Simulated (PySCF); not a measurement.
# WI6 (-2): ligand-field states

What do calculations give for the ligand-field states of WI6 (-2)?

Programs: PySCF 2.14.0, with routines of our own; each step states its level. All values are computed. Atoms count from 0.

### 1 The system as given

7 atoms, charge -2, states of the metal's open shell are computed; geometry from: model geometry, bond lengths from ionic radii.

### 2 Ligand-field states: state-averaged CASSCF in water

What the job is given:

```
{"job": {"kind": "lf", "basis": {"metal": "x2c-TZVPall", "ligand": "x2c-SVPall"}, "nevpt": true, "solvent": "water"}, "charge": -2, "metal": "W", "open_shell": "d2"}
W      0.000000     0.000000     0.000000
I      0.000000     0.000000     2.720000
I      0.000000     0.000000    -2.720000
I      2.720000     0.000000     0.000000
I     -2.720000     0.000000     0.000000
I      0.000000     2.720000     0.000000
I     -0.000000    -2.720000     0.000000
```

Method: state-averaged CASSCF of the metal d shell, SC-NEVPT2 on the averaged canonical orbitals, state-interaction spin-orbit coupling.

Started as:

```sh
> OMP_NUM_THREADS=1 python lf_run.py task.json out
```

This one command runs all jobs of the session in turn.

Log (excerpt; [...] marks lines left out):

```text
basis functions 297, electrons 394, active (2e, 5o)
stage 1: DIIS on the effective Fock matrix, level shift 0.30
cycle   1  E = -58810.8427987000  dE = -5.881e+04  max|g| = 1.225e+00
cycle   2  E = -58810.0888937749  dE =  7.539e-01  max|g| = 1.046e+00
cycle   3  E = -58812.1492891817  dE = -2.060e+00  max|g| = 8.489e-01
cycle   4  E = -58813.1223730242  dE = -9.731e-01  max|g| = 1.276e-01
cycle   5  E = -58813.1437864640  dE = -2.141e-02  max|g| = 6.329e-02
cycle   6  E = -58813.1486280743  dE = -4.842e-03  max|g| = 2.870e-02
cycle   7  E = -58813.1501145233  dE = -1.486e-03  max|g| = 9.527e-03
cycle   8  E = -58813.1503874051  dE = -2.729e-04  max|g| = 8.805e-03
cycle   9  E = -58813.1505038917  dE = -1.165e-04  max|g| = 3.796e-03
cycle  10  E = -58813.1505345020  dE = -3.061e-05  max|g| = 1.874e-03
[... 14 cycles left out ...]
cycle  25  E = -58813.1505509841  dE = -1.113e-09  max|g| = 4.760e-05
cycle  26  E = -58813.1505509849  dE = -7.858e-10  max|g| = 3.773e-05
cycle  27  E = -58813.1505509855  dE = -5.821e-10  max|g| = 3.089e-05
cycle  28  E = -58813.1505509858  dE = -3.420e-10  max|g| = 2.738e-05
cycle  29  E = -58813.1505509861  dE = -2.692e-10  max|g| = 2.262e-05
cycle  30  E = -58813.1505509863  dE = -1.892e-10  max|g| = 1.712e-05
cycle  31  E = -58813.1505509864  dE = -1.601e-10  max|g| = 1.569e-05
cycle  32  E = -58813.1505509865  dE = -5.093e-11  max|g| = 1.310e-05
cycle  33  E = -58813.1505509866  dE = -8.004e-11  max|g| = 1.115e-05
cycle  34  E = -58813.1505509866  dE = -6.548e-11  max|g| = 8.686e-06
converged average energy = -58813.1505509866

 mult deg   label        CASSCF/cm-1   NEVPT2/cm-1
   3   3   3T1g                0.0           0.0
   1   3   1T2g             8159.9        6820.7
   1   2   1Eg              8381.4        7145.9
   1   1   1A1g            19420.1       15924.0
   3   3   3T2g            23292.4       26343.8
   3   3   3T1g            29561.0       30465.4
   1   3   1T2g            30600.0       31857.2
   1   3   1T1g            32868.9       33789.3
   3   1   3A2g            48645.1       52351.4
   1   2   1Eg             56032.8       57548.4
   1   1   1A1g            64314.5       62712.9

spin-orbit levels / cm-1
      0.00  x2  3T1g 0.94 1Eg 0.05
    142.38  x3  3T1g 0.95 1T2g 0.05
   3438.78  x3  3T1g 0.99
   4105.24  x1  3T1g 0.94 1A1g 0.06
   9095.77  x3  1T2g 0.94 3T1g 0.05
   9583.34  x2  1Eg 0.94 3T1g 0.05
  18575.03  x1  1A1g 0.91 3T1g 0.06
  27278.48  x1  3T2g 1.00
  27780.06  x3  3T2g 0.95
  28703.71  x3  3T2g 0.90 3T1g 0.06 1T1g 0.03
  28711.33  x2  3T2g 0.88 3T1g 0.11
  31182.40  x1  3T1g 0.96
  31869.87  x3  3T1g 0.90 1T1g 0.06 3T2g 0.04
  32109.19  x3  3T1g 0.54 1T2g 0.45
  34117.04  x2  3T1g 0.88 3T2g 0.11
  35677.89  x3  1T2g 0.54 3T1g 0.43
  36595.03  x3  1T1g 0.90 3T2g 0.05 3T1g 0.04
  54911.49  x3  3A2g 0.99
  60035.39  x2  1Eg 0.99
  65248.48  x1  1A1g 0.99
```

Wall time 4.5 min (1 thread of Intel Xeon 6975P-C, shared host); peak memory 0.73 GiB.

Warnings kept with the result: strongly covalent, metal-shell active space is small for this complex.

From this job:

```csv
quantity,value
spin-orbit constant ζ,1916 cm⁻¹
```

Powder susceptibility:

```csv
T (K),χT (cm³ K/mol),μ(eff)
2,0.002,0.13
5,0.006,0.21
10,0.011,0.30
20,0.022,0.42
30,0.033,0.52
50,0.056,0.67
75,0.080,0.80
100,0.098,0.89
150,0.124,1.00
200,0.143,1.07
250,0.158,1.12
300,0.172,1.17
```

### 3 Ligand-field states: state-averaged CASSCF (bond length × 0.92) in water

What the job is given:

```
{"job": {"kind": "lf", "basis": {"metal": "x2c-TZVPall", "ligand": "x2c-SVPall"}, "nevpt": true, "solvent": "water", "reuse": true}, "charge": -2, "metal": "W", "open_shell": "d2"}
W      0.000000     0.000000     0.000000
I      0.000000     0.000000     2.502400
I      0.000000     0.000000    -2.502400
I      2.502400     0.000000     0.000000
I     -2.502400     0.000000     0.000000
I      0.000000     2.502400     0.000000
I     -0.000000    -2.502400     0.000000
```

Method: state-averaged CASSCF of the metal d shell, SC-NEVPT2 on the averaged canonical orbitals, state-interaction spin-orbit coupling.

Log:

```text
basis functions 297, electrons 394, active (2e, 5o)
start from the orbitals of the previous structure
stage 1: DIIS on the effective Fock matrix, level shift 0.30
cycle   1  E = -58799.0072097362  dE = -5.880e+04  max|g| = 1.534e+02
cycle   2  E = -58810.3449955078  dE = -1.134e+01  max|g| = 1.112e+00
cycle   3  E = -58811.7385821506  dE = -1.394e+00  max|g| = 9.270e-01
cycle   4  E = -58812.7785719417  dE = -1.040e+00  max|g| = 3.747e-01
cycle   5  E = -58812.9443752379  dE = -1.658e-01  max|g| = 6.433e-02
cycle   6  E = -58812.9499322514  dE = -5.557e-03  max|g| = 4.184e-02
cycle   7  E = -58812.9520836068  dE = -2.151e-03  max|g| = 2.405e-02
cycle   8  E = -58812.9526964013  dE = -6.128e-04  max|g| = 1.350e-02
cycle   9  E = -58812.9528948978  dE = -1.985e-04  max|g| = 7.297e-03
cycle  10  E = -58812.9529594418  dE = -6.454e-05  max|g| = 3.775e-03
cycle  11  E = -58812.9529803024  dE = -2.086e-05  max|g| = 1.929e-03
cycle  12  E = -58812.9529857966  dE = -5.494e-06  max|g| = 1.070e-03
cycle  13  E = -58812.9529873314  dE = -1.535e-06  max|g| = 6.166e-04
cycle  14  E = -58812.9529877924  dE = -4.610e-07  max|g| = 3.562e-04
cycle  15  E = -58812.9529879335  dE = -1.411e-07  max|g| = 1.996e-04
cycle  16  E = -58812.9529879772  dE = -4.373e-08  max|g| = 1.252e-04
cycle  17  E = -58812.9529879902  dE = -1.302e-08  max|g| = 6.507e-05
cycle  18  E = -58812.9529879947  dE = -4.489e-09  max|g| = 3.743e-05
cycle  19  E = -58812.9529879963  dE = -1.579e-09  max|g| = 2.309e-05
cycle  20  E = -58812.9529879969  dE = -5.457e-10  max|g| = 1.305e-05
cycle  21  E = -58812.9529879970  dE = -1.601e-10  max|g| = 8.758e-06
converged average energy = -58812.9529879970

 mult deg   label        CASSCF/cm-1   NEVPT2/cm-1
   3   3   3T1g                0.0           0.0
   1   3   1T2g             6958.8        5775.3
   1   2   1Eg              7344.7        6124.7
   1   1   1A1g            17173.7       13508.0
   3   3   3T2g            32875.5       34902.7
   3   3   3T1g            38378.3       38361.0
   1   3   1T2g            38948.9       39354.4
   1   3   1T1g            41255.1       41110.5
   3   1   3A2g            67412.6       69148.3
   1   2   1Eg             74054.0       73660.5
   1   1   1A1g            81130.0       78034.2

spin-orbit levels / cm-1
      0.00  x2  3T1g 0.94 1Eg 0.05
     66.03  x3  3T1g 0.94 1T2g 0.05
   3071.32  x2  3T1g 1.00
   3071.36  x1  3T1g 1.00
   3482.24  x1  3T1g 0.93 1A1g 0.07
   7901.53  x1  1T2g 0.94 3T1g 0.05
   7901.54  x2  1T2g 0.94 3T1g 0.05
   8318.99  x1  1Eg 0.94 3T1g 0.05
   8319.10  x1  1Eg 0.94 3T1g 0.05
  16134.00  x1  1A1g 0.92 3T1g 0.07
  35604.67  x1  3T2g 1.00
  35994.19  x2  3T2g 0.95
  35994.20  x1  3T2g 0.95
  36789.32  x1  3T2g 0.86 3T1g 0.13
  36789.36  x1  3T2g 0.86 3T1g 0.13
  36850.13  x3  3T2g 0.89 3T1g 0.08 1T1g 0.04
  38903.91  x1  3T1g 0.99
  39540.05  x1  3T1g 0.86 1T1g 0.09 3T2g 0.04
  39540.10  x2  3T1g 0.86 1T1g 0.09 3T2g 0.04
  39575.76  x1  3T1g 0.52 1T2g 0.48
  39575.86  x2  3T1g 0.52 1T2g 0.48
  41649.30  x1  3T1g 0.86 3T2g 0.14
  41649.44  x1  3T1g 0.86 3T2g 0.14
  42899.50  x1  1T2g 0.51 3T1g 0.45 3T2g 0.03
  42899.63  x2  1T2g 0.51 3T1g 0.45 3T2g 0.03
  43649.57  x2  1T1g 0.87 3T2g 0.07 3T1g 0.06
  43649.75  x1  1T1g 0.87 3T2g 0.07 3T1g 0.06
  71245.47  x3  3A2g 0.99
  75730.10  x1  1Eg 1.00
  75730.20  x1  1Eg 1.00
```

Run time: 2.5 min. Hardware: 1 thread of Intel Xeon 6975P-C, shared host; peak memory 0.71 GiB.

Warnings kept with the result: an active orbital is not mainly the metal shell.

An active orbital is only 55 % metal, under the run's own bar for a metal shell, so levels, ζ, ground spin and magnetism of this run may not be those of the metal's shell and are not read here.

### 4 Ligand-field states: state-averaged CASSCF (bond length × 0.95) in water

What the job is given:

```
{"job": {"kind": "lf", "basis": {"metal": "x2c-TZVPall", "ligand": "x2c-SVPall"}, "nevpt": true, "solvent": "water", "reuse": true}, "charge": -2, "metal": "W", "open_shell": "d2"}
W      0.000000     0.000000     0.000000
I      0.000000     0.000000     2.584000
I      0.000000     0.000000    -2.584000
I      2.584000     0.000000     0.000000
I     -2.584000     0.000000     0.000000
I      0.000000     2.584000     0.000000
I     -0.000000    -2.584000     0.000000
```

Method: state-averaged CASSCF of the metal d shell, SC-NEVPT2 on the averaged canonical orbitals, state-interaction spin-orbit coupling.

Log:

```text
basis functions 297, electrons 394, active (2e, 5o)
start from the orbitals of the previous structure
stage 1: DIIS on the effective Fock matrix, level shift 0.30
cycle   1  E = -58809.7405092782  dE = -5.881e+04  max|g| = 7.612e+01
cycle   2  E = -58812.9556231872  dE = -3.215e+00  max|g| = 3.007e-01
cycle   3  E = -58813.0420388906  dE = -8.642e-02  max|g| = 8.878e-02
cycle   4  E = -58813.0504104377  dE = -8.372e-03  max|g| = 5.058e-02
cycle   5  E = -58813.0540598415  dE = -3.649e-03  max|g| = 2.010e-02
cycle   6  E = -58813.0545858646  dE = -5.260e-04  max|g| = 1.368e-02
cycle   7  E = -58813.0547704427  dE = -1.846e-04  max|g| = 7.191e-03
cycle   8  E = -58813.0548296493  dE = -5.921e-05  max|g| = 4.078e-03
cycle   9  E = -58813.0548529461  dE = -2.330e-05  max|g| = 2.116e-03
cycle  10  E = -58813.0548595660  dE = -6.620e-06  max|g| = 1.063e-03
cycle  11  E = -58813.0548613856  dE = -1.820e-06  max|g| = 5.309e-04
cycle  12  E = -58813.0548619017  dE = -5.160e-07  max|g| = 3.117e-04
cycle  13  E = -58813.0548620781  dE = -1.764e-07  max|g| = 2.000e-04
cycle  14  E = -58813.0548621357  dE = -5.763e-08  max|g| = 1.295e-04
cycle  15  E = -58813.0548621561  dE = -2.033e-08  max|g| = 8.001e-05
cycle  16  E = -58813.0548621626  dE = -6.570e-09  max|g| = 5.257e-05
cycle  17  E = -58813.0548621651  dE = -2.459e-09  max|g| = 3.323e-05
cycle  18  E = -58813.0548621660  dE = -9.022e-10  max|g| = 2.200e-05
cycle  19  E = -58813.0548621663  dE = -3.420e-10  max|g| = 1.453e-05
cycle  20  E = -58813.0548621665  dE = -1.528e-10  max|g| = 9.854e-06
converged average energy = -58813.0548621665

 mult deg   label        CASSCF/cm-1   NEVPT2/cm-1
   3   3   3T1g                0.0           0.0
   1   3   1T2g             7452.3        6204.4
   1   2   1Eg              7755.9        6541.9
   1   1   1A1g            18131.1       14500.4
   3   3   3T2g            28919.5       31401.2
   3   3   3T1g            34737.7       35145.4
   1   3   1T2g            35507.1       36297.5
   1   3   1T1g            37805.6       38136.4
   3   1   3A2g            59641.3       62309.3
   1   2   1Eg             66610.2       67140.4
   1   1   1A1g            74161.0       71865.8

spin-orbit levels / cm-1
      0.00  x2  3T1g 0.94 1Eg 0.05
     91.55  x3  3T1g 0.95 1T2g 0.05
   3209.01  x3  3T1g 1.00
   3716.69  x1  3T1g 0.93 1A1g 0.07
   8390.63  x3  1T2g 0.94 3T1g 0.05
   8825.53  x2  1Eg 0.94 3T1g 0.05
  17146.50  x1  1A1g 0.92 3T1g 0.07
  32182.41  x1  3T2g 1.00
  32611.47  x3  3T2g 0.95
  33463.38  x2  3T2g 0.87 3T1g 0.12
  33501.33  x3  3T2g 0.89 3T1g 0.07 1T1g 0.04
  35739.13  x1  3T1g 0.98
  36405.69  x3  3T1g 0.88 1T1g 0.08 3T2g 0.04
  36515.92  x3  3T1g 0.53 1T2g 0.46
  38562.48  x2  3T1g 0.87 3T2g 0.13
  39942.16  x3  1T2g 0.52 3T1g 0.44 3T2g 0.03
  40766.78  x3  1T1g 0.89 3T2g 0.06 3T1g 0.05
  64568.33  x3  3A2g 0.99
  69358.62  x2  1Eg 0.99
  74109.12  x1  1A1g 0.99
```

Wall time 2.4 min (1 thread of Intel Xeon 6975P-C, shared host); peak memory 0.69 GiB.

Warnings kept with the result: an active orbital is not mainly the metal shell.

An active orbital is only 58 % metal, under the run's own bar for a metal shell, so levels, ζ, ground spin and magnetism of this run may not be those of the metal's shell and are not read here.

### 5 Ligand-field states: state-averaged CASSCF (bond length × 0.98) in water

What the job is given:

```
{"job": {"kind": "lf", "basis": {"metal": "x2c-TZVPall", "ligand": "x2c-SVPall"}, "nevpt": true, "solvent": "water", "reuse": true}, "charge": -2, "metal": "W", "open_shell": "d2"}
W      0.000000     0.000000     0.000000
I      0.000000     0.000000     2.665600
I      0.000000     0.000000    -2.665600
I      2.665600     0.000000     0.000000
I     -2.665600     0.000000     0.000000
I      0.000000     2.665600     0.000000
I     -0.000000    -2.665600     0.000000
```

Level: state-averaged CASSCF of the metal d shell, SC-NEVPT2 on the averaged canonical orbitals, state-interaction spin-orbit coupling.

Log:

```text
basis functions 297, electrons 394, active (2e, 5o)
start from the orbitals of the previous structure
stage 1: DIIS on the effective Fock matrix, level shift 0.30
cycle   1  E = -58810.7417396317  dE = -5.881e+04  max|g| = 6.342e+01
cycle   2  E = -58813.0446409061  dE = -2.303e+00  max|g| = 2.797e-01
cycle   3  E = -58813.1113183630  dE = -6.668e-02  max|g| = 8.296e-02
cycle   4  E = -58813.1190900727  dE = -7.772e-03  max|g| = 3.315e-02
cycle   5  E = -58813.1206672381  dE = -1.577e-03  max|g| = 2.598e-02
cycle   6  E = -58813.1212991628  dE = -6.319e-04  max|g| = 1.265e-02
cycle   7  E = -58813.1214740907  dE = -1.749e-04  max|g| = 6.411e-03
cycle   8  E = -58813.1215186935  dE = -4.460e-05  max|g| = 3.593e-03
cycle   9  E = -58813.1215347488  dE = -1.606e-05  max|g| = 1.820e-03
cycle  10  E = -58813.1215393716  dE = -4.623e-06  max|g| = 9.038e-04
cycle  11  E = -58813.1215406356  dE = -1.264e-06  max|g| = 4.768e-04
cycle  12  E = -58813.1215409878  dE = -3.522e-07  max|g| = 2.744e-04
cycle  13  E = -58813.1215410884  dE = -1.006e-07  max|g| = 1.569e-04
cycle  14  E = -58813.1215411196  dE = -3.122e-08  max|g| = 8.855e-05
cycle  15  E = -58813.1215411285  dE = -8.906e-09  max|g| = 4.993e-05
cycle  16  E = -58813.1215411313  dE = -2.728e-09  max|g| = 2.796e-05
cycle  17  E = -58813.1215411322  dE = -9.095e-10  max|g| = 1.553e-05
cycle  18  E = -58813.1215411325  dE = -3.056e-10  max|g| = 9.088e-06
converged average energy = -58813.1215411325

 mult deg   label        CASSCF/cm-1   NEVPT2/cm-1
   3   3   3T1g                0.0           0.0
   1   3   1T2g             7894.5        6588.5
   1   2   1Eg              8141.4        6916.5
   1   1   1A1g            18952.0       15388.5
   3   3   3T2g            25394.9       28236.5
   3   3   3T1g            31494.4       32220.5
   1   3   1T2g            32435.0       33520.8
   1   3   1T1g            34718.1       35421.4
   3   1   3A2g            52745.4       56091.4
   1   2   1Eg             59983.4       61166.0
   1   1   1A1g            67980.4       66176.2

spin-orbit levels / cm-1
      0.00  x2  3T1g 0.94 1Eg 0.05
    120.93  x3  3T1g 0.95 1T2g 0.05
   3347.38  x3  3T1g 1.00
   3950.55  x1  3T1g 0.94 1A1g 0.06
   8830.56  x3  1T2g 0.94 3T1g 0.05
   9292.23  x2  1Eg 0.94 3T1g 0.05
  18044.13  x1  1A1g 0.92 3T1g 0.06
  29107.16  x1  3T2g 1.00
  29578.45  x3  3T2g 0.95
  30480.38  x2  3T2g 0.87 3T1g 0.11
  30491.93  x3  3T2g 0.90 3T1g 0.06 1T1g 0.03
  32881.29  x1  3T1g 0.97
  33566.38  x3  3T1g 0.89 1T1g 0.07 3T2g 0.04
  33753.41  x3  3T1g 0.54 1T2g 0.45
  35776.25  x2  3T1g 0.88 3T2g 0.12
  37270.42  x3  1T2g 0.53 3T1g 0.43
  38154.51  x3  1T1g 0.90 3T2g 0.06 3T1g 0.05
  58527.05  x3  3A2g 0.99
  63543.10  x2  1Eg 0.99
  68590.97  x1  1A1g 0.99
```

It took 2.2 min on 1 thread of Intel Xeon 6975P-C, shared host; peak memory 0.68 GiB.

Warnings kept with the result: strongly covalent, metal-shell active space is small for this complex.

Key values:

```csv
quantity,value
spin-orbit constant ζ,1869 cm⁻¹
```

Powder susceptibility:

```csv
T (K),χT (cm³ K/mol),μ(eff)
2,0.003,0.15
20,0.028,0.47
100,0.113,0.95
300,0.183,1.21
```

### 6 Ligand-field states: state-averaged CASSCF (bond length × 1.02) in water

What the job is given:

```
{"job": {"kind": "lf", "basis": {"metal": "x2c-TZVPall", "ligand": "x2c-SVPall"}, "nevpt": true, "solvent": "water", "reuse": true}, "charge": -2, "metal": "W", "open_shell": "d2"}
W      0.000000     0.000000     0.000000
I      0.000000     0.000000     2.774400
I      0.000000     0.000000    -2.774400
I      2.774400     0.000000     0.000000
I     -2.774400     0.000000     0.000000
I      0.000000     2.774400     0.000000
I     -0.000000    -2.774400     0.000000
```

With the program's defaults for keys left out, this is: state-averaged CASSCF of the metal d shell, SC-NEVPT2 on the averaged canonical orbitals, state-interaction spin-orbit coupling.

Log:

```text
basis functions 297, electrons 394, active (2e, 5o)
start from the orbitals of the previous structure
stage 1: DIIS on the effective Fock matrix, level shift 0.30
cycle   1  E = -58810.4124250725  dE = -5.881e+04  max|g| = 6.575e+01
cycle   2  E = -58813.0678448866  dE = -2.655e+00  max|g| = 3.306e-01
cycle   3  E = -58813.1548043404  dE = -8.696e-02  max|g| = 9.935e-02
cycle   4  E = -58813.1653217806  dE = -1.052e-02  max|g| = 4.260e-02
cycle   5  E = -58813.1684505738  dE = -3.129e-03  max|g| = 2.852e-02
cycle   6  E = -58813.1692540164  dE = -8.034e-04  max|g| = 1.654e-02
cycle   7  E = -58813.1694981536  dE = -2.441e-04  max|g| = 8.507e-03
cycle   8  E = -58813.1695770202  dE = -7.887e-05  max|g| = 5.104e-03
cycle   9  E = -58813.1696177513  dE = -4.073e-05  max|g| = 2.582e-03
cycle  10  E = -58813.1696286284  dE = -1.088e-05  max|g| = 1.285e-03
...
cycle  28  E = -58813.1696334098  dE = -5.239e-10  max|g| = 4.082e-05
cycle  29  E = -58813.1696334102  dE = -4.220e-10  max|g| = 3.643e-05
cycle  30  E = -58813.1696334106  dE = -3.929e-10  max|g| = 3.173e-05
cycle  31  E = -58813.1696334108  dE = -2.692e-10  max|g| = 2.740e-05
cycle  32  E = -58813.1696334111  dE = -2.474e-10  max|g| = 2.335e-05
cycle  33  E = -58813.1696334113  dE = -1.673e-10  max|g| = 2.002e-05
cycle  34  E = -58813.1696334114  dE = -1.237e-10  max|g| = 1.749e-05
cycle  35  E = -58813.1696334115  dE = -1.237e-10  max|g| = 1.520e-05
cycle  36  E = -58813.1696334116  dE = -5.093e-11  max|g| = 1.347e-05
cycle  37  E = -58813.1696334116  dE = -7.276e-12  max|g| = 1.178e-05
cycle  38  E = -58813.1696334116  dE = -6.548e-11  max|g| = 9.046e-06
converged average energy = -58813.1696334116

 mult deg   label        CASSCF/cm-1   NEVPT2/cm-1
   3   3   3T1g                0.0           0.0
   1   3   1T2g             8402.0        7030.4
   1   2   1Eg              8606.6        7353.6
   1   1   1A1g            19825.4       16406.1
   3   3   3T2g            21383.9       24617.5
   3   3   3T1g            27807.2       28863.2
   1   3   1T2g            28932.4       30337.1
   1   3   1T1g            31184.3       32291.7
   3   1   3A2g            44934.1       48939.3
   1   2   1Eg             52449.4       54229.4
   1   1   1A1g            61006.7       59521.6

spin-orbit levels / cm-1
      0.00  x2  3T1g 0.94 1Eg 0.05
    165.21  x3  3T1g 0.94 1T2g 0.04
   3529.00  x3  3T1g 0.99
   4257.93  x1  3T1g 0.94 1A1g 0.05
   9334.29  x3  1T2g 0.94 3T1g 0.05
   9852.71  x2  1Eg 0.94 3T1g 0.05
  19040.17  x1  1A1g 0.90 3T1g 0.06 3T1g 0.04
  25619.08  x1  3T2g 1.00
  26153.28  x3  3T2g 0.94
  27082.43  x3  3T2g 0.91 3T1g 0.06 1T1g 0.03
  27110.44  x2  3T2g 0.88 3T1g 0.10
  29649.12  x1  3T1g 0.95 1A1g 0.04
  30326.89  x3  3T1g 0.90 1T1g 0.06 3T2g 0.04
  30618.33  x3  3T1g 0.54 1T2g 0.45
  32612.38  x2  3T1g 0.88 3T2g 0.10
  34229.88  x1  1T2g 0.54 3T1g 0.43
  34229.89  x2  1T2g 0.54 3T1g 0.43
  35172.89  x2  1T1g 0.90 3T2g 0.05 3T1g 0.04
  35172.90  x1  1T1g 0.90 3T2g 0.05 3T1g 0.04
  51628.41  x3  3A2g 0.98
  56828.48  x2  1Eg 0.99
  62182.39  x1  1A1g 0.99
```

Run time: 4 min. Hardware: 1 thread of Intel Xeon 6975P-C, shared host; peak memory 0.67 GiB.

Warnings kept with the result: strongly covalent, metal-shell active space is small for this complex.

From this job:

```csv
quantity,value
spin-orbit constant ζ,1959 cm⁻¹
```

Powder susceptibility:

```csv
T (K),χT (cm³ K/mol),μ(eff)
2,0.002,0.12
20,0.018,0.38
100,0.085,0.82
300,0.162,1.14
```

(Continued in part 2 of 2.)
